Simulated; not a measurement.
# PbS-TePb mixtures: scan of ordered alloys across composition in Python

A script is to give a scan of ordered alloys across composition; the system is PbS-TePb mixtures.

Computed with an electronic-structure code through its Python package. Level of theory: DFT LDA, plane waves, PAW.

### Step 1. The system

PbS Fm-3m: The structure is cubic, space group Fm-3m (No. 225). Conventional cell: a = 5.930 Å, b = 5.930 Å, c = 5.930 Å, α = 90.00°, β = 90.00°, γ = 90.00°. Pb (site symmetry m-3m) has 6 S at 2.96 Å as nearest neighbours. S (site symmetry m-3m) is surrounded by 6 Pb at 2.96 Å.

TePb4S3 Pm-3m: Symmetry: Pm-3m, No. 221, cubic system. Conventional cell: a = 6.062 Å, b = 6.062 Å, c = 6.062 Å, α = 90.00°, β = 90.00°, γ = 90.00°. Around Pb (site symmetry m-3m) lie 6 S at 3.03 Å. Around Pb (site symmetry 4/mmm) lie 2 Te at 3.03 Å and 4 S at 3.03 Å. Te (site symmetry m-3m) is surrounded by 6 Pb at 3.03 Å. Only part of the 4 independent sites is listed.

TePb2S P4/mmm: Symmetry: P4/mmm, No. 123, tetragonal system. Conventional cell: a = 4.381 Å, b = 4.381 Å, c = 6.195 Å, α = 90.00°, β = 90.00°, γ = 90.00°. Pb (site symmetry 4/mmm) has 2 Te at 3.10 Å and 4 S at 3.10 Å as nearest neighbours. Around Pb (site symmetry 4/mmm) lie 4 Te at 3.10 Å and 2 S at 3.10 Å. Te (site symmetry 4/mmm) has 6 Pb at 3.10 Å as nearest neighbours. Only part of the 4 independent sites is listed.

Te3Pb4S Pm-3m: Symmetry: Pm-3m, No. 221, cubic system. The conventional cell has a = 6.327 Å, b = 6.327 Å, c = 6.327 Å, α = 90.00°, β = 90.00°, γ = 90.00°. Pb (site symmetry 4/mmm) is surrounded by 4 Te at 3.16 Å and 2 S at 3.16 Å. Pb (site symmetry m-3m) is surrounded by 6 Te at 3.16 Å. Te (site symmetry 4/mmm) has 6 Pb at 3.16 Å as nearest neighbours. Only part of the 4 independent sites is listed.

TePb Fm-3m: The structure is cubic, space group Fm-3m (No. 225). Conventional cell: a = 6.460 Å, b = 6.460 Å, c = 6.460 Å, α = 90.00°, β = 90.00°, γ = 90.00°. Pb (site symmetry m-3m) is surrounded by 6 Te at 3.23 Å. Te (site symmetry m-3m) has 6 Pb at 3.23 Å as nearest neighbours.

No structure file is read: the coordinates are typed or built in the script.

### Step 2. Script

run_alloy.py reads:

```python
'''Mixing of S and Te on the rocksalt lattice, after relaxing cells and atoms.'''

from collections import Counter
import warnings

import dft as az
import numpy as np
import pandas as pd


def rocksalt(first, second, a):
    return (
        az.Lattice.fcc(a)
        .space_group(225)
        .atom(first, (0, 0, 0))
        .atom(second, (0.5, 0.5, 0.5))
        .primitive()
    )

A_FIRST, A_LAST = 5.93, 6.46


def run_phase(name, crystal):
    calc = (
        crystal.calculation()
        .functional('lda')
        .basis(520)
        .kpoints(spacing=0.3)
        .occupations('fermi_dirac', width=0.02)
        .band_table()
    )
    calc = calc.relax(force_tolerance=0.02, cell=True)
    return calc.run()


def volume_per_atom(outcome):
    return abs(np.linalg.det(outcome.lattice.cell_ang)) / len(outcome.lattice.sites)


def counts(outcome):
    return Counter(site.symbol for site in outcome.lattice.sites)


def gap_ev(outcome):
    # nan where the run reports no band edges: a metal, overlapping bands, or a gap that is small against the smearing
    edges = outcome.report.get('band_edges_ev')
    return edges[1] - edges[0] if edges else float('nan')

warnings.simplefilter('ignore', az.DeckWarning)

# swap the mixed sites of the conventional cell one by one
phases = {}
for k in range(4 + 1):
    a = A_FIRST + (A_LAST - A_FIRST) * k / 4
    cell = rocksalt('Pb', 'S', a).conventional().resolved()
    sites = [site.position for site in cell.sites if site.symbol == 'S']
    for position in sites[:k]:
        cell = cell.substitution('Te', at=position, replaces='S')
    phases[f'S{4 - k}Te{k}'] = cell.resolved()

done = {name: run_phase(name, crystal) for name, crystal in phases.items()}

# mixing quantities against the straight line between the end members, both on this lattice
x = {name: counts(o)['Te'] / (counts(o)['S'] + counts(o)['Te']) for name, o in done.items()}
first, last = min(x, key=x.get), max(x, key=x.get)
energy = {name: o.report['energy_sigma0_ev'] / len(o.lattice.sites) for name, o in done.items()}
volume = {name: volume_per_atom(o) for name, o in done.items()}
rows = []
for name in sorted(done, key=x.get):
    line = lambda table: (1 - x[name]) * table[first] + x[name] * table[last]
    rows.append((name, x[name], 1000 * (energy[name] - line(energy)), volume[name], 100 * (volume[name] / line(volume) - 1), gap_ev(done[name])))
print(pd.DataFrame(rows, columns=['cell', 'x(Te)', 'E_mix (meV/atom)', 'V (A^3/atom)', 'excess V (%)', 'gap (eV)']).round(4).to_string(index=False))
# a fit of these few cells to Omega x(1 - x); small periodic cells, not a random solution
shape = np.array([row[1] * (1 - row[1]) for row in rows])
print('Omega =', round(float(shape @ [row[2] for row in rows] / (shape @ shape)), 1), 'meV/atom')
```

### Step 3. The calls as engine input

The engine receives this input (first run):

```yaml
crystal:
  lattice:
    - [5.93, 0.0, 0.0]
    - [3.631077759471902e-16, 5.93, 0.0]
    - [3.631077759471902e-16, 3.631077759471902e-16, 5.93]
  atoms:
    - { symbol: Pb, position: [0.0, 0.0, 0.0] }
    - { symbol: Pb, position: [0.0, 0.5, 0.5] }
    - { symbol: Pb, position: [0.5, 0.0, 0.5] }
    - { symbol: Pb, position: [0.5, 0.5, 0.0] }
    - { symbol: S, position: [0.5, 0.5, 0.5] }
    - { symbol: S, position: [0.0, 0.0, 0.5] }
    - { symbol: S, position: [0.0, 0.5, 0.0] }
    - { symbol: S, position: [0.5, 0.0, 0.0] }
basis:
  ecutwfc: 520.0
kpoints:
  mp_grid:
    kspacing: 0.3
hamiltonian:
  xc: lda
scf:
  occupations:
    method: fermi_dirac
    width: 0.02
relax:
  f_tol: 0.02
  cell: {}
output:
  eigenvalues: true
```

### Step 4. Launch

Launch:

```sh
$ python run_alloy.py
```

The program printed:

```text
 cell  x(Te)  E_mix (meV/atom)  V (A^3/atom)  excess V (%)  gap (eV)
S4Te0   0.00            0.0000       25.0139        0.0000       NaN
S3Te1   0.25           72.3330       26.9655        0.3533       NaN
S2Te2   0.50           87.2479       28.9215        0.6764       NaN
S1Te3   0.75           59.7244       30.7457        0.5288       NaN
S0Te4   1.00            0.0000       32.4406        0.0000       NaN
Omega = 350.7 meV/atom
```

Run time: 6.3 min. Hardware: 1 thread of Arm Neoverse V1, shared host; peak memory 0.76 GiB.

### Step 5. What each run gave

The 5 runs, in the order started:

| run | system | space group at the end | energy (eV/atom) | final volume (Å³/atom) | pressure (GPa) | SCF cycles in all | CPU time (s) |
| --- | --- | --- | --- | --- | --- | --- | --- |
| 1 | PbS (8 atoms) | Fm-3m | -6236.4669 | 25.01 | -0.01 | 21 | 37 |
| 2 | TePb4S3 (8 atoms) | Pm-3m | -6981.0609 | 26.97 | 0.00 | 25 | 57 |
| 3 | TePb2S (8 atoms) | P4/mmm | -7725.7122 | 28.92 | 0.00 | 31 | 120 |
| 4 | Te3Pb4S (8 atoms) | Pm-3m | -8470.4060 | 30.75 | 0.00 | 32 | 85 |
| 5 | TePb (8 atoms) | Fm-3m | -9215.1320 | 32.44 | 0.00 | 23 | 77 |

Energies are extrapolated to zero smearing width, as in the script. Totals carry meaning only in balanced differences at one level of theory.

### Step 6. How the relaxation of run 3 went

Step by step:

```csv
step,E - E(step 1) (eV/cell),largest force component (eV/Å),pressure (GPa),volume (Å³)
1,0.0000,0.0000,-1.39,237.75
2,-0.0134,0.0000,1.12,226.84
3,-0.0289,0.0000,-0.05,231.59
4,-0.0289,0.0000,0.00,231.37
5,-0.0288,0.0000,0.00,231.37
```

Step 1 is the start. Step 5 repeats the geometry before it on a plane-wave basis chosen anew for that cell, so its energy need not be comparable with the rows above.

|  | before | after | change |
| --- | --- | --- | --- |
| a (Å) | 6.195 | 6.135 | -1.0 % |
| b (Å) | 6.195 | 6.135 | -1.0 % |
| c (Å) | 6.195 | 6.148 | -0.8 % |
| volume (Å³/atom) | 29.72 | 28.92 | -2.7 % |
| shortest distance (Å) | 3.097 | 3.067 | -1.0 % |
| space group (0.01 Å) | P4/mmm | P4/mmm | same |

Forces and stress were held to the start's 32 operations: a distortion of lower symmetry was not tested.

### Step 7. The relaxation of run 4, step by step

Relaxation path:

| step | energy from step 1 (eV/cell) | largest force component (eV/Å) | pressure (GPa) | volume (Å³) |
| --- | --- | --- | --- | --- |
| 1 | 0.0000 | 0.0000 | -1.41 | 253.34 |
| 2 | -0.0190 | 0.0000 | 1.03 | 241.28 |
| 3 | -0.0336 | 0.0000 | -0.05 | 246.20 |
| 4 | -0.0336 | 0.0000 | 0.00 | 245.97 |
| 5 | -0.0334 | 0.0000 | 0.00 | 245.97 |

Step 1 is the start. Step 5 repeats the geometry before it on a plane-wave basis chosen anew for that cell, so its energy need not be comparable with the rows above.

|  | before | after | change |
| --- | --- | --- | --- |
| a (Å) | 6.327 | 6.266 | -1.0 % |
| b (Å) | 6.327 | 6.266 | -1.0 % |
| c (Å) | 6.327 | 6.266 | -1.0 % |
| volume (Å³/atom) | 31.67 | 30.75 | -2.9 % |
| shortest distance (Å) | 3.164 | 3.133 | -1.0 % |
| space group (0.01 Å) | Pm-3m | Pm-3m | same |

Forces and stress were held to the start's 48 operations: a distortion of lower symmetry was not tested.

### Step 8. Outcome

| quantity | value |
| --- | --- |
| runs compared | 5 |
| PbS (run 1): relaxed volume, space group | 25.01 Å³/atom, Fm-3m |
| TePb4S3 (run 2): relaxed volume, space group | 26.97 Å³/atom, Pm-3m |
| TePb2S (run 3): relaxed volume, space group | 28.92 Å³/atom, P4/mmm |
| Te3Pb4S (run 4): relaxed volume, space group | 30.75 Å³/atom, Pm-3m |
| TePb (run 5): relaxed volume, space group | 32.44 Å³/atom, Fm-3m |

**Reading.** By relaxed volume an atom the order is PbS (run 1) < TePb4S3 (run 2) < TePb2S (run 3) < Te3Pb4S (run 4) < TePb (run 5). In run 3, the volume shrank by 2.7 % over 3 moves, and the space group stayed P4/mmm. In run 4, the volume shrank by 2.9 % over 3 moves, and the space group stayed Pm-3m. These are small ordered cells, with both end members on the same lattice, which need not be their own; they aren't random solutions. Differences under about 40 meV an atom lie within the error of mesh and functional. The cells are prototypes set up for this calculation and needn't exist. Spin-orbit coupling is left out, though heavy elements are present.
